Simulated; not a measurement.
# GaH2Cl (SMILES [H][Ga]([H])[Cl]): wB97X/STO-3G

Aim: the vertical singlet–triplet gap of GaH2Cl at wB97X/STO-3G, from 2 runs. 

The results are computed with an electronic-structure code.

77 further runs of the same task are left out: 31 that didn't finish, 46 set aside as unsound or not needed.

## (1) The molecule

The species is GaH2Cl (4 atoms), meant as a singlet with charge 0. As SMILES, `[H][Ga]([H])[Cl]`. Geometry: a GFN2-xTB relaxation, a rough one for these elements and not checked as a minimum.

Bond lengths: Ga1–Cl4 2.069 Å, Ga1–H2 1.564 Å, Ga1–H3 1.564 Å. Angles: H2–Ga1–Cl4 121.1°, H3–Ga1–Cl4 121.1°, H2–Ga1–H3 117.7°.

## (2) The energy at wB97X/STO-3G

molecule.yaml

```yaml
crystal:
  periodic: [false, false, false]
  atoms:
    - {symbol: Ga, position_ang: [0.057870, 0.096670, -0.000620]}
    - {symbol: H, position_ang: [1.622030, 0.103190, 0.012100]}
    - {symbol: H, position_ang: [-0.675260, 1.478330, -0.019590]}
    - {symbol: Cl, position_ang: [-1.004640, -1.678190, 0.008110]}
basis:
  gaussian:
    orbitals: STO-3G
total_charge: 0
hamiltonian:
  xc: {name: wB97X}
accuracy: high
```

Command:

```console
dft run molecule.yaml --threads 1 --pin off --max-ram 2610MiB --events-out events.jsonl --progress --plain --runs-dir runs
```

Output:

```text
Warning: RAYON_NUM_THREADS=1 ignored (pool sized by the plan → 1); use --threads N
Functional definition: wB97X
  name "wB97X"
  parameter omega = 0.3/bohr
  parameter cx = 0.157706
  parameter cx1 = 0.726479
  parameter cx2 = 1.04760
  parameter cx3 = -5.70635
  parameter cx4 = 13.2794
  parameter css1 = -4.33879
  parameter css2 = 18.2308
  parameter css3 = -31.7430
  parameter css4 = 17.2901
  parameter cos1 = 2.37031
  parameter cos2 = -11.3995
  parameter cos3 = 6.58405
  parameter cos4 = -3.78132
  exchange = spin_sum(e_x_unif_sr(omega)*poly(b97_u_x, 1 - cx, cx1, cx2, cx3, cx4)) + cx*exact_x_sr(omega)
      + exact_x_lr(omega)
  correlation = spin_sum(e_c_pw_same_spin*poly(b97_u_same, 1, css1, css2, css3, css4))
      + integral(e_c_pw_opposite_spin*poly(b97_u_opposite, 1, cos1, cos2, cos3, cos4))
433 factors; integrals over basis functions are off by at most 4.9e-8 eV
128 factors; integrals over basis functions are off by at most 1.9e-9 eV
mean field evaluation 1: about -63978.0921 eV, gradient 2.8e2 eV
mean field evaluation 2: about -64101.5733 eV, gradient 9.6e1 eV
mean field evaluation 4: about -64179.3537 eV, gradient 2.6e1 eV
mean field evaluation 8: about -64183.4269 eV, gradient 1.8e0 eV
mean field evaluation 16: about -64183.5080 eV, gradient 7.4e-3 eV
mean field evaluation 32: about -64183.5083 eV, gradient 1.2e-7 eV
mean field evaluation 64: about -64183.5083 eV, gradient 1.1e-5 eV
mean field -64183.50829307 eV, -2358.7004246258 hartree, gradient 2.3e-8 eV, S^2 0.000000; 6 other end points of the search recorded, 0 dependent functions left out
reference -64183.50829148 eV, -2358.7004245674 hartree; 25, 25 occupied and 4, 4 virtual orbitals, 433 factors
Total energy: -64183.50829148 eV, -2358.7004245674 hartree
```

Run time: 8.1 s. Hardware: 1 thread of AMD EPYC 9R45 (Zen 5), shared host; peak memory 0.26 GiB.

## (3) The triplet

job.yaml

```yaml
crystal:
  periodic: [false, false, false]
  atoms:
    - symbol: Ga
      position_ang: [0.057870, 0.096670, -0.000620]
    - symbol: H
      position_ang: [1.622030, 0.103190, 0.012100]
    - symbol: H
      position_ang: [-0.675260, 1.478330, -0.019590]
    - symbol: Cl
      position_ang: [-1.004640, -1.678190, 0.008110]
basis:
  gaussian:
    orbitals: STO-3G
magnetization:
  spin_polarized: true
  initial_magnetization: 2
hamiltonian:
  xc: {name: wB97X}
accuracy: high
```

Command:

```console
dft run job.yaml --threads 1 --pin off --max-ram 2610MiB --events-out events.jsonl --progress --plain --runs-dir runs
```

Output, cut to the lines that bear on the results:

```text
Warning: RAYON_NUM_THREADS=1 ignored (pool sized by the plan → 1); use --threads N
[... 2 set-up lines as earlier in the session ...]
[...]
      + exact_x_lr(omega)
[...]
      + integral(e_c_pw_opposite_spin*poly(b97_u_opposite, 1, cos1, cos2, cos3, cos4))
433 factors; integrals over basis functions are off by at most 4.9e-8 eV
128 factors; integrals over basis functions are off by at most 1.9e-9 eV
[...]
mean field -64182.92993602 eV, -2358.6791703964 hartree, gradient 3.9e-8 eV, S^2 2.006350; 6 other end points of the search recorded, 0 dependent functions left out
reference -64182.92993466 eV, -2358.6791703462 hartree; 26, 24 occupied and 3, 5 virtual orbitals, 433 factors
Total energy: -64182.92993466 eV, -2358.6791703462 hartree
```

Wall time 7.5 s (1 thread of AMD EPYC 9R45 (Zen 5), shared host); peak memory 0.43 GiB.

## (4) Summary of results

Level: wB97X/STO-3G.

| quantity | value |
| --- | --- |
| singlet: total energy | -2358.70042 Eh |
| triplet: total energy | -2358.67917 Eh |
| triplet: ⟨S²⟩ | 2.006 |
| vertical energy of the triplet above the singlet | 0.578 eV |

In words: At this shape the triplet lies 0.58 eV (55.8 kJ/mol) above the singlet. In a minimal basis such a difference can be off by several eV, whatever the method.
